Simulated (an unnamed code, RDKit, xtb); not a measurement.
# Isomers of C5H11FO, a sample narrowed down

Which of a sample of isomers of C5H11FO is the most stable in the gas at 298.15 K, and what are its properties? The sample is small against all isomers, and the most stable one of this formula need not be in it.

The funnel: GFN2-xTB relaxations, single points with a density functional, relaxations at B3LYP-D3(BJ)/def2-SVP, harmonic vibrations (at GFN2-xTB), and a last energy at a higher level. All values are calculated.

## 1. Candidates

Isomers were taken from a list of plausible structures; this is a sample, not all of them. That gives 14 candidates.

```csv
label,SMILES,spin
c057,CO[C@@H](C)[C@H](C)F,singlet
c094,CC(C)O[C@H](C)F,singlet
c136,C[C@@H](O)C[C@@H](C)F,singlet
c151,CCCO[C@H](C)F,singlet
c347,CC(C)(CO)CF,singlet
c369,CCC[C@H](O)CF,singlet
c395,CC[C@H](F)COC,singlet
c434,COC[C@H](C)CF,singlet
c552,CCOC(C)(C)F,singlet
c624,CC[C@H](F)CCO,singlet
c686,CC[C@H](CF)OC,singlet
c729,C[C@H](O)CCCF,singlet
c774,CCO[C@H](C)CF,singlet
c835,COCC[C@H](C)F,singlet
```

Candidates are built by distance geometry, with a force field where one applies, in up to four conformers (letters a to d).

## 2. Cheap relaxation of all starts

All 52 starts are relaxed the same way. One of them, c057b (taken from a list of plausible isomers, embedded by distance geometry and MMFF94), in full:

Contents of start.xyz:

```xyz
18
c057b
C     -0.892608    -0.589493     2.697061
C      0.185587    -0.857381     0.596572
C     -0.134590    -1.475398    -0.768142
C      0.921421     0.523163     0.370087
C      0.070658     1.540800    -0.342799
F      2.090493     0.274084    -0.308429
O     -1.052035    -0.685014     1.287232
H     -1.846143    -0.544957     3.185244
H     -0.312711    -1.415315     3.089785
H     -0.320081     0.364808     2.963860
H      0.861925    -1.522001     1.100764
H     -0.605961    -2.502176    -0.567382
H     -0.920550    -0.938735    -1.311281
H      0.717940    -1.585826    -1.431304
H      1.158517     0.909974     1.354243
H     -0.888509     1.768187     0.169452
H     -0.095796     1.257057    -1.409969
H      0.621434     2.538673    -0.412606
```

On the command line:

```console
$ xtb start.xyz --gfn 2 --opt
```

Log, shortened:

```text
* xtb version 6.7.1
[...]
          :  # basis functions                  39          :
[...]
          :  # electrons                        44          :
[...]
          :  Hamiltonian                  GFN2-xTB          :
[...]
          :  net charge                          0          :
          :  unpaired electrons                  0          :
[...]
   *** convergence criteria satisfied after 10 iterations ***
[...]
   *** GEOMETRY OPTIMIZATION CONVERGED AFTER 10 ITERATIONS ***
[...]
   *** convergence criteria satisfied after 3 iterations ***
[...]
         ::                     SUMMARY                     ::
         :::::::::::::::::::::::::::::::::::::::::::::::::::::
         :: total energy             -25.112081620381 Eh    ::
         :: gradient norm              0.000461488232 Eh/a0 ::
         :: HOMO-LUMO gap             10.783793138420 eV    ::
         ::.................................................::
         :: SCC energy               -25.358982994100 Eh    ::
         :: -> isotropic ES            0.034039074930 Eh    ::
         :: -> anisotropic ES          0.002412927064 Eh    ::
         :: -> anisotropic XC          0.001711968020 Eh    ::
         :: -> dispersion             -0.010426916821 Eh    ::
         :: repulsion energy           0.246901373719 Eh    ::
         :: add. restraining           0.000000000000 Eh    ::
         :: total charge               0.000000000000 e     ::
         :::::::::::::::::::::::::::::::::::::::::::::::::::::
[...]
        22        2.0000           -0.4031021             -10.9690 (HOMO)
        23                         -0.0068050              -0.1852 (LUMO)
[...]
     #   Z          covCN         q      C6AA      α(0)
     1   6          3.643     0.039    20.257     6.470
     2   6          3.743     0.112    18.807     6.187
     3   6          3.753    -0.116    22.773     6.805
     4   6          3.656     0.136    18.645     6.198
     5   6          3.753    -0.117    22.806     6.810
     6   9          0.785    -0.267    11.951     4.084
     7   8          1.701    -0.317    19.291     5.930
     8   1          0.925     0.062     2.179     2.308
     9   1          0.924     0.032     2.565     2.505
    10   1          0.924     0.027     2.635     2.539
    11   1          0.923     0.025     2.654     2.548
    12   1          0.925     0.052     2.294     2.369
    13   1          0.925     0.060     2.196     2.317
    14   1          0.925     0.060     2.203     2.321
[...]
     #   Z sym  total        # sym  WBO       # sym  WBO       # sym  WBO
 ---------------------------------------------------------------------------
     1   6      3.953 --     7      0.997     8      0.979    10      0.977
                             9      0.976
     2   6      3.953 --     3      1.004     7      0.977     4      0.961
                            11      0.958
     3   6      3.991 --     2      1.004    12      0.985    14      0.983
                            13      0.983
     4   6      3.898 --     5      1.010    15      0.962     2      0.961
                             6      0.920
     5   6      3.992 --     4      1.010    18      0.985    17      0.982
                            16      0.981
     6   9      0.990 --     4      0.920
     7   8      2.078 --     1      0.997     2      0.977
     8   1      0.996 --     1      0.979
[...]
molecular dipole:
                 x           y           z       tot (Debye)
 q only:       -0.485       0.083       0.309
   full:       -0.376       0.112       0.528       1.673
molecular quadrupole (traceless):
[...]
          | TOTAL ENERGY              -25.112081620381 Eh   |
          | GRADIENT NORM               0.000461488232 Eh/α |
          | HOMO-LUMO GAP              10.783793138420 eV   |
           -------------------------------------------------
[...]
```

## 3. The minima found

52 of the 52 relaxations converged. 52 distinct structures remain, the lowest 22 here:

```csv
label,start,SMILES after,spin,energy (kcal/mol)
c552a,drawn,CCOC(C)(C)F,singlet,0.0
c552d,drawn,CCOC(C)(C)F,singlet,0.2
c094a,drawn,CC(C)O[C@H](C)F,singlet,0.2
c552b,drawn,CCOC(C)(C)F,singlet,0.7
c151d,drawn,CCCO[C@H](C)F,singlet,2.7
c151a,drawn,CCCO[C@H](C)F,singlet,2.7
c151b,drawn,CCCO[C@H](C)F,singlet,2.8
c151c,drawn,CCCO[C@H](C)F,singlet,2.8
c136c,drawn,C[C@@H](O)C[C@@H](C)F,singlet,4.5
c552c,drawn,CCOC(C)(C)F,singlet,4.6
c136a,drawn,C[C@@H](O)C[C@@H](C)F,singlet,4.9
c136d,drawn,C[C@@H](O)C[C@@H](C)F,singlet,5.4
c136b,drawn,C[C@@H](O)C[C@@H](C)F,singlet,5.8
c347b,drawn,CC(C)(CO)CF,singlet,6.4
c347d,drawn,CC(C)(CO)CF,singlet,6.6
c347c,drawn,CC(C)(CO)CF,singlet,6.6
c729b,drawn,C[C@H](O)CCCF,singlet,7.2
c369a,drawn,CCC[C@H](O)CF,singlet,7.4
c729a,drawn,C[C@H](O)CCCF,singlet,7.5
c369d,drawn,CCC[C@H](O)CF,singlet,7.8
c369b,drawn,CCC[C@H](O)CF,singlet,7.9
c347a,drawn,CC(C)(CO)CF,singlet,7.9
```

## 4. Screening with a density functional

A choice of the minima (the low ones first, few conformers of a pattern, up to a cap) and the lowest that fell apart get a single point at r2SCAN-D4/def2-SVP on the tight-binding geometry, and one at HF/STO-3G for comparison. The lowest singlets are also tried as triplets at the same geometry (label ending in t). Within 30 kcal/mol but not screened, among others: c552b, c151b, c151c, c552c, c136d, c136b, c347c, c369b, c347a, c729d and 26 more. The first, c552a:

Contents of input.yaml:

```yaml
crystal:
  periodic: [false, false, false]
  atoms:
    - {symbol: C, position_ang: [0.373356, 3.367025, 1.315243]}
    - {symbol: C, position_ang: [0.082480, 2.775695, -0.054041]}
    - {symbol: C, position_ang: [-0.833242, 0.750834, -0.946475]}
    - {symbol: C, position_ang: [0.029389, 0.740336, -2.208454]}
    - {symbol: C, position_ang: [-1.194085, -0.655005, -0.481172]}
    - {symbol: F, position_ang: [-2.035295, 1.398290, -1.293609]}
    - {symbol: O, position_ang: [-0.285361, 1.413093, 0.131755]}
    - {symbol: H, position_ang: [-0.511837, 3.307139, 1.941334]}
    - {symbol: H, position_ang: [1.174039, 2.811061, 1.794325]}
    - {symbol: H, position_ang: [0.670042, 4.406764, 1.212151]}
    - {symbol: H, position_ang: [0.975927, 2.841777, -0.689631]}
    - {symbol: H, position_ang: [-0.738891, 3.318399, -0.537735]}
    - {symbol: H, position_ang: [-0.432180, 0.098608, -2.952877]}
    - {symbol: H, position_ang: [0.113858, 1.742705, -2.620167]}
    - {symbol: H, position_ang: [1.018005, 0.362075, -1.965380]}
    - {symbol: H, position_ang: [-1.782413, -0.585626, 0.429311]}
    - {symbol: H, position_ang: [-0.285787, -1.212114, -0.277152]}
    - {symbol: H, position_ang: [-1.773955, -1.158286, -1.248879]}
basis:
  gaussian:
    orbitals: def2-SVP
hamiltonian:
  xc: {name: r2SCAN}
  dispersion: d4
scf:
  lower_state_search: off
```

On the command line:

```console
$ dft run input.yaml --threads 4 --pin off --max-ram 7830MiB --events-out events.jsonl --progress --plain --runs-dir runs
```

Log, shortened:

```text
Warning: RAYON_NUM_THREADS=4 ignored (pool sized by the plan → 4); use --threads N
Functional definition: r2SCAN
  name "r2SCAN"
[...]
1719 factors; their error is unknown
[...]
mean field -10115.63474154 eV, -371.7427201282 hartree, gradient 7.4e-6 eV, S^2 0.000000; 0 other end points of the search recorded, 0 dependent functions left out
reference -10115.63475331 eV, -371.7427205608 hartree; 29, 29 occupied and 124, 124 virtual orbitals, 1719 factors
Total energy: -10115.72955701 eV, -371.7462045322 hartree
Checks for a lower state left out: stability, starts, cluster_reference, orbital_swaps, neighbouring_geometries, increment
```

Run time: 2 s. Hardware: 4 threads of Arm Neoverse V2, shared host; peak memory 0.2 GiB.

Relative energies in kcal/mol, each column from its lowest structure that stays in one piece:

```csv
label,SMILES,spin,GFN2-xTB,HF/STO-3G,r2SCAN-D4/def2-SVP
c552a,CCOC(C)(C)F,singlet,0.0,0.0,0.0
c094a,CC(C)O[C@H](C)F,singlet,0.2,1.8,0.8
c552d,CCOC(C)(C)F,singlet,0.2,1.7,1.1
c136c,C[C@@H](O)C[C@@H](C)F,singlet,4.5,10.1,3.6
c136a,C[C@@H](O)C[C@@H](C)F,singlet,4.9,9.9,4.0
c151d,CCCO[C@H](C)F,singlet,2.7,3.3,4.1
c151a,CCCO[C@H](C)F,singlet,2.7,2.1,4.4
c729b,C[C@H](O)CCCF,singlet,7.2,13.6,7.8
c624b,CC[C@H](F)CCO,singlet,8.7,12.1,7.8
c347b,CC(C)(CO)CF,singlet,6.4,13.8,7.8
c347d,CC(C)(CO)CF,singlet,6.6,15.1,8.6
c729a,C[C@H](O)CCCF,singlet,7.5,12.8,9.3
c369a,CCC[C@H](O)CF,singlet,7.4,12.6,9.4
c624d,CC[C@H](F)CCO,singlet,8.4,13.2,9.6
c369d,CCC[C@H](O)CF,singlet,7.8,13.4,9.7
c057b,CO[C@@H](C)[C@H](C)F,singlet,9.0,10.5,14.4
c094at,CC(C)O[C@H](C)F,triplet,–,–,190.6
c552at,CCOC(C)(C)F,triplet,–,–,191.0
```

## 5. Relaxing the best candidates

6 candidates are relaxed at B3LYP-D3(BJ)/def2-SVP (chosen among the lowest in one piece, one conformer a pattern). The first, c552a:

input.yaml: that of step 4 with these lines changed.

```diff
@@ -22,8 +22,5 @@
 basis:
-  gaussian:
-    orbitals: def2-SVP
-hamiltonian:
-  xc: {name: r2SCAN}
-  dispersion: d4
-scf:
-  lower_state_search: off
+  gaussian: {orbitals: def2-SVP}
+hamiltonian: {xc: {name: B3LYP}, dispersion: d3bj}
+scf: {lower_state_search: "off"}
+relax: {f_tol: 0.006}
```

On the command line:

```console
$ dft run input.yaml --threads 4 --pin off --max-ram 7830MiB --events-out events.jsonl --progress --plain --runs-dir runs
```

Log:

```text
Warning: RAYON_NUM_THREADS=4 ignored (pool sized by the plan → 4); use --threads N
The last accepted step is kept in runs//last_step.txt (removed where the run ends without a failure and the disk answers)
Functional definition: B3LYP
  name "B3LYP"
  parameter a0 = 0.2
  parameter ax = 0.72
  parameter ac = 0.81
  exchange = (1 - a0 - ax)*slater_x + ax*b88_x + a0*exact_x
  correlation = (1 - ac)*vwn_rpa_c + ac*lyp_c
these checks for a lower state are left out or cut short: stability, starts, cluster_reference, orbital_swaps, neighbouring_geometries, increment
1721 factors; integrals over basis functions are off by at most 2.9e-4 eV
mean field evaluation 1: about -10109.9066 eV, gradient 7.0e1 eV
mean field evaluation 2: about -10106.9442 eV, gradient 7.8e1 eV
mean field evaluation 4: about -10121.2751 eV, gradient 3.8e0 eV
mean field evaluation 8: about -10121.3445 eV, gradient 2.0e-1 eV
mean field evaluation 16: about -10121.3445 eV, gradient 7.9e-6 eV
mean field -10121.34454855 eV, -371.9525516656 hartree, gradient 7.8e-6 eV, S^2 0.000000; 0 other end points of the search recorded, 0 dependent functions left out
the calculation of the forces begins
reference -10121.34481573 eV, -371.9525614843 hartree; 29, 29 occupied and 124, 124 virtual orbitals, 1721 factors
relax step   1: F+E_penalty+E_count = -10121.93470571 eV  Δ(F+E_penalty+E_count) = +0.000e0 eV  max|allowed force component| = 6.583e-1 eV/Å  Δτ_max = 0.0000 Å  (15 SCF iters, accepted)
these checks for a lower state are left out or cut short: stability, starts, cluster_reference, orbital_swaps, neighbouring_geometries, increment
1721 factors; integrals over basis functions are off by at most 3.1e-4 eV
mean field -10121.38117026 eV, -371.9538974885 hartree, gradient 2.5e-6 eV, S^2 0.000000; 0 other end points of the search recorded, 0 dependent functions left out
the calculation of the forces begins
reference -10121.38143774 eV, -371.9539073182 hartree; 29, 29 occupied and 124, 124 virtual orbitals, 1721 factors
relax step   2: F+E_penalty+E_count = -10121.97044266 eV  Δ(F+E_penalty+E_count) = -3.574e-2 eV  max|allowed force component| = 2.433e-1 eV/Å  Δτ_max = 0.0326 Å  (19 SCF iters, accepted)
these checks for a lower state are left out or cut short: stability, starts, cluster_reference, orbital_swaps, neighbouring_geometries, increment
1721 factors; integrals over basis functions are off by at most 3.2e-4 eV
mean field evaluation 32: about -10121.3866 eV, gradient 2.5e-6 eV
mean field -10121.38664590 eV, -371.9540987147 hartree, gradient 2.5e-6 eV, S^2 0.000000; 0 other end points of the search recorded, 0 dependent functions left out
the calculation of the forces begins
reference -10121.38691361 eV, -371.9541085527 hartree; 29, 29 occupied and 124, 124 virtual orbitals, 1721 factors
relax step   3: F+E_penalty+E_count = -10121.97498580 eV  Δ(F+E_penalty+E_count) = -4.543e-3 eV  max|allowed force component| = 7.477e-2 eV/Å  Δτ_max = 0.0224 Å  (19 SCF iters, accepted)
[... 5 lines left out ...]
relax step   4: F+E_penalty+E_count = -10121.97555405 eV  Δ(F+E_penalty+E_count) = -5.683e-4 eV  max|allowed force component| = 2.266e-2 eV/Å  Δτ_max = 0.0136 Å  (13 SCF iters, accepted)
[... 5 lines left out ...]
relax step   5: F+E_penalty+E_count = -10121.97607333 eV  Δ(F+E_penalty+E_count) = -5.193e-4 eV  max|allowed force component| = 4.211e-2 eV/Å  Δτ_max = 0.0234 Å  (19 SCF iters, accepted)
[... 5 lines left out ...]
relax step   6: F+E_penalty+E_count = -10121.97640137 eV  Δ(F+E_penalty+E_count) = -3.280e-4 eV  max|allowed force component| = 2.975e-2 eV/Å  Δτ_max = 0.0285 Å  (18 SCF iters, accepted)
[... 5 lines left out ...]
relax step   7: F+E_penalty+E_count = -10121.97650864 eV  Δ(F+E_penalty+E_count) = -1.073e-4 eV  max|allowed force component| = 1.267e-2 eV/Å  Δτ_max = 0.0163 Å  (19 SCF iters, accepted)
[... 6 lines left out ...]
relax step   8: F+E_penalty+E_count = -10121.97653316 eV  Δ(F+E_penalty+E_count) = -2.452e-5 eV  max|allowed force component| = 6.107e-3 eV/Å  Δτ_max = 0.0079 Å  (12 SCF iters, accepted)
these checks for a lower state are left out or cut short: stability, starts, cluster_reference, orbital_swaps, neighbouring_geometries, increment
1721 factors; integrals over basis functions are off by at most 3.2e-4 eV
mean field -10121.38772086 eV, -371.9541382187 hartree, gradient 1.6e-6 eV, S^2 0.000000; 0 other end points of the search recorded, 0 dependent functions left out
the calculation of the forces begins
reference -10121.38798931 eV, -371.9541480839 hartree; 29, 29 occupied and 124, 124 virtual orbitals, 1721 factors
relax step   9: F+E_penalty+E_count = -10121.97653882 eV  Δ(F+E_penalty+E_count) = -5.665e-6 eV  max|allowed force component| = 4.747e-3 eV/Å  Δτ_max = 0.0039 Å  (12 SCF iters, accepted)
Total energy: -10121.97680727 eV, -371.9757867448 hartree
Atom 0 at     0.343544     3.368596     1.310219 Å, force    -0.000073     0.000074    -0.000580 eV/Å
Atom 1 at     0.137234     2.754171    -0.060327 Å, force    -0.000201    -0.000970     0.002200 eV/Å
Atom 2 at    -0.837448     0.738949    -0.944377 Å, force     0.000460    -0.003038    -0.004747 eV/Å
Atom 3 at    -0.010179     0.761934    -2.224744 Å, force    -0.001410     0.000990    -0.001042 eV/Å
Atom 4 at    -1.176975    -0.659596    -0.464087 Å, force    -0.002349     0.002192     0.000262 eV/Å
Atom 5 at    -2.048699     1.387113    -1.242515 Å, force     0.003822    -0.003498     0.001504 eV/Å
Atom 6 at    -0.240806     1.394673     0.122288 Å, force     0.000336     0.003822     0.002832 eV/Å
Atom 7 at    -0.590453     3.335256     1.891340 Å, force     0.000356     0.000034    -0.000075 eV/Å
Atom 8 at     1.114465     2.815968     1.869264 Å, force    -0.000207     0.000061    -0.000006 eV/Å
Atom 9 at     0.664315     4.418016     1.218282 Å, force     0.000099    -0.000065     0.000119 eV/Å
Atom 10 at     1.068794     2.817677    -0.654058 Å, force    -0.000272    -0.000141    -0.000006 eV/Å
Atom 11 at    -0.652783     3.291209    -0.612202 Å, force     0.000236     0.000234    -0.000234 eV/Å
Atom 12 at    -0.513946     0.176560    -3.006664 Å, force     0.000275     0.000084    -0.000169 eV/Å
Atom 13 at     0.108653     1.789580    -2.595056 Å, force     0.000104    -0.000085    -0.000833 eV/Å
Atom 14 at     0.984917     0.330794    -2.040922 Å, force    -0.000559     0.000150     0.000385 eV/Å
Atom 15 at    -1.785980    -0.582590     0.447209 Å, force    -0.000513    -0.000948     0.000617 eV/Å
Atom 16 at    -0.257761    -1.215093    -0.229831 Å, force    -0.000078     0.001110    -0.000431 eV/Å
Atom 17 at    -1.742843    -1.200448    -1.235274 Å, force    -0.000026    -0.000007     0.000206 eV/Å
Dipole moment:     0.289816    -0.010218    -0.120158 e Å
Checks for a lower state left out: stability, starts, cluster_reference, orbital_swaps, neighbouring_geometries, increment
```

Wall time 19 s (4 threads of Arm Neoverse V2, shared host); peak memory 0.41 GiB.

Energy change by step (eV): 0.0000, -0.0357, -0.0403, -0.0408, -0.0414, -0.0417, -0.0418, -0.0418, -0.0418.

After the run. Some bond lengths: C1–C2 1.516 Å, C3–C4 1.525 Å, C3–C5 1.517 Å, C3–F6 1.406 Å, C2–O7 1.423 Å, C3–O7 1.387 Å, C1–H8 1.101 Å, C1–H9 1.101 Å, C1–H10 1.101 Å, C2–H11 1.107 Å, C2–H12 1.103 Å, C4–H13 1.099 Å, C4–H14 1.099 Å, C4–H15 1.100 Å, C5–H16 1.099 Å, C5–H17 1.099 Å. Some angles: C1–C2–O7 107.9°, C4–C3–C5 113.7°, C4–C3–F6 106.4°, C4–C3–O7 113.9°, C5–C3–F6 107.4°, C5–C3–O7 106.8°, F6–C3–O7 108.4°, C2–O7–C3 117.9°, C1–C2–H11 110.3°, C1–C2–H12 110.6°.

## 6. Ranking at B3LYP-D3(BJ)/def2-SVP

```csv
label,spin,r2SCAN-D4/def2-SVP (kcal/mol),"B3LYP-D3(BJ)/def2-SVP, relaxed (kcal/mol)",time
c552a,singlet,0.0,0.0,19 s
c094a,singlet,0.8,0.3,12 s
c136c,singlet,3.6,2.4,15 s
c151d,singlet,4.1,2.8,22 s
c729b,singlet,7.8,5.3,13 s
c624b,singlet,7.8,6.5,16 s
```

c552a: Some bond lengths: C1–C2 1.516 Å, C3–C4 1.525 Å, C3–C5 1.517 Å, C3–F6 1.406 Å, C2–O7 1.423 Å, C3–O7 1.387 Å, C1–H8 1.101 Å, C1–H9 1.101 Å, C1–H10 1.101 Å, C2–H11 1.107 Å, C2–H12 1.103 Å, C4–H13 1.099 Å, C4–H14 1.099 Å, C4–H15 1.100 Å, C5–H16 1.099 Å, C5–H17 1.099 Å. Some angles: C1–C2–O7 107.9°, C4–C3–C5 113.7°, C4–C3–F6 106.4°, C4–C3–O7 113.9°, C5–C3–F6 107.4°, C5–C3–O7 106.8°, F6–C3–O7 108.4°, C2–O7–C3 117.9°, C1–C2–H11 110.3°, C1–C2–H12 110.6°.

c094a: Some bond lengths: C1–C2 1.521 Å, C2–C3 1.526 Å, C4–C5 1.510 Å, C4–F6 1.400 Å, C2–O7 1.435 Å, C4–O7 1.370 Å, C1–H8 1.101 Å, C1–H9 1.100 Å, C1–H10 1.101 Å, C2–H11 1.108 Å, C3–H12 1.102 Å, C3–H13 1.098 Å, C3–H14 1.102 Å, C4–H15 1.110 Å, C5–H16 1.099 Å, C5–H17 1.100 Å. Some angles: C1–C2–C3 112.9°, C1–C2–O7 106.7°, C3–C2–O7 110.8°, C5–C4–F6 108.4°, C5–C4–O7 109.4°, F6–C4–O7 110.6°, C2–O7–C4 117.3°, C1–C2–H11 109.2°, C3–C2–H11 109.1°, O7–C2–H11 108.0°.

c136c: Some bond lengths: C1–C2 1.530 Å, C2–C3 1.540 Å, C3–C4 1.521 Å, C4–C5 1.514 Å, C4–F6 1.415 Å, C2–O7 1.415 Å, C1–H8 1.100 Å, C1–H9 1.102 Å, C1–H10 1.103 Å, C2–H11 1.104 Å, O7–H12 0.968 Å, C3–H13 1.103 Å, C3–H14 1.104 Å, C4–H15 1.103 Å, C5–H16 1.101 Å, C5–H17 1.101 Å. Some angles: C1–C2–C3 113.7°, C1–C2–O7 111.3°, C3–C2–O7 111.2°, C2–C3–C4 115.2°, C3–C4–C5 114.2°, C3–C4–F6 108.7°, C5–C4–F6 107.9°, C1–C2–H11 108.1°, C3–C2–H11 106.8°, O7–C2–H11 105.2°.

c151d: Some bond lengths: C1–C2 1.527 Å, C2–C3 1.527 Å, C4–C5 1.510 Å, C4–F6 1.400 Å, C3–O7 1.425 Å, C4–O7 1.372 Å, C1–H8 1.099 Å, C1–H9 1.101 Å, C1–H10 1.103 Å, C2–H11 1.101 Å, C2–H12 1.105 Å, C3–H13 1.108 Å, C3–H14 1.102 Å, C4–H15 1.110 Å, C5–H16 1.099 Å, C5–H17 1.100 Å. Some angles: C1–C2–C3 113.3°, C2–C3–O7 114.4°, C5–C4–F6 108.4°, C5–C4–O7 109.5°, F6–C4–O7 110.3°, C3–O7–C4 116.9°, C1–C2–H11 109.7°, C1–C2–H12 110.5°, C3–C2–H11 109.4°, C3–C2–H12 107.0°.

[end of part 1 of 2]
